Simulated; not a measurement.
Debugging a rigid scan of one bond length of C3H4B (charge +1), SMILES Bc1c[cH+]1 (Python API).

The script reads `c3h4b.xyz`:
```text
8

B     1.54850   -0.04770    0.16010
C     0.00110   -0.00000    0.00010
C    -1.19170    0.68150    0.12150
C    -1.18100   -0.60830   -0.36680
H     2.14310   -1.02250   -0.14140
H     2.12720    0.89090    0.58300
H    -1.73630    1.57390    0.39750
H    -1.71100   -1.46760   -0.75400
```

The script, `c3h4b.py`:
```python
"""Stretching a bond of C3H4B(+), the rest held rigid."""

import dft as az
import numpy as np


def main() -> None:
    system = az.Crystal.molecule_from_extxyz("c3h4b.xyz")

    symbols = [site.symbol for site in system.cartesian_sites]
    start = np.array([site.position_ang for site in system.cartesian_sites])
    axis = (start[0] - start[1]) / np.linalg.norm(start[0] - start[1])
    moving = [0, 4, 5]
    lengths, energies = [1.37, 1.432, 1.494, 1.556, 1.619, 1.681, 1.743, 1.837], []
    for length in lengths:
        xyz = start.copy()
        xyz[moving] += (length - np.linalg.norm(start[0] - start[1])) * axis
        point = az.Crystal.molecule()
        for symbol, place in zip(symbols, xyz):
            point = point.atom(symbol, place.tolist())
        base = (
            point.calculation()
            .basis(gaussian="cc-pVDZ")
            .functional("cam_b3lyp")
            .charge(1)
        )
        summary = base.report
        energies.append(summary["free_energy_ev"])
        print(f"r = {length:6.3f} A  E = {energies[-1]:.5f} eV  <S^2> = {abs(summary['mean_field']['state']['spin_squared']):.3f}")

    # quartic fit about the minimum
    fit = np.polynomial.Polynomial.fit(lengths, np.array(energies) - min(energies), 4).convert()
    roots = [r.real for r in fit.deriv().roots() if abs(r.imag) < 1e-9 and fit.deriv(2)(r.real) > 0]
    r_e = min(roots, key=lambda r: abs(r - lengths[int(np.argmin(energies))]))
    print(f"minimum of the fit at {r_e:.4f} A, force constant {fit.deriv(2)(r_e):.2f} eV/A^2")


if __name__ == "__main__":
    main()
```

Output of `python c3h4b.py`:
```text
Traceback (most recent call last):
  File "c3h4b.py", line 39, in <module>
    main()
    ~~~~^^
  File "c3h4b.py", line 27, in main
    summary = base.report
              ^^^^^^^^^^^
AttributeError: 'Calculation' object has no attribute 'report'
```

Why does it end like this?

The fault: the calculation is never run. Mended:

```diff
--- before
+++ after
@@ -26,3 +26,3 @@
         )
-        summary = base.report
+        summary = base.run().report
         energies.append(summary["free_energy_ev"])
```

With that change:

```console
$ python c3h4b.py
r =  1.370 A  E = -3837.99685 eV  <S^2> = 0.000
r =  1.432 A  E = -3838.46147 eV  <S^2> = 0.000
r =  1.494 A  E = -3838.73860 eV  <S^2> = 0.000
r =  1.556 A  E = -3838.87472 eV  <S^2> = 0.000
r =  1.619 A  E = -3838.90512 eV  <S^2> = 0.000
r =  1.681 A  E = -3838.85637 eV  <S^2> = 0.000
r =  1.743 A  E = -3838.75052 eV  <S^2> = 0.000
r =  1.837 A  E = -3838.51596 eV  <S^2> = 0.000
minimum of the fit at 1.6076 A, force constant 21.16 eV/A^2
```

Total energies depend on the basis set; only differences at equal settings carry meaning. The rest of the molecule is held rigid at a force-field or estimated start geometry, and the basis set is modest; single-reference methods fail as a bond breaks. The orbitals are restricted, so S² is zero by construction. Hardware and time: 12 s on 1 thread of Arm Neoverse V2 (shared host), peak memory 0.22 GiB.
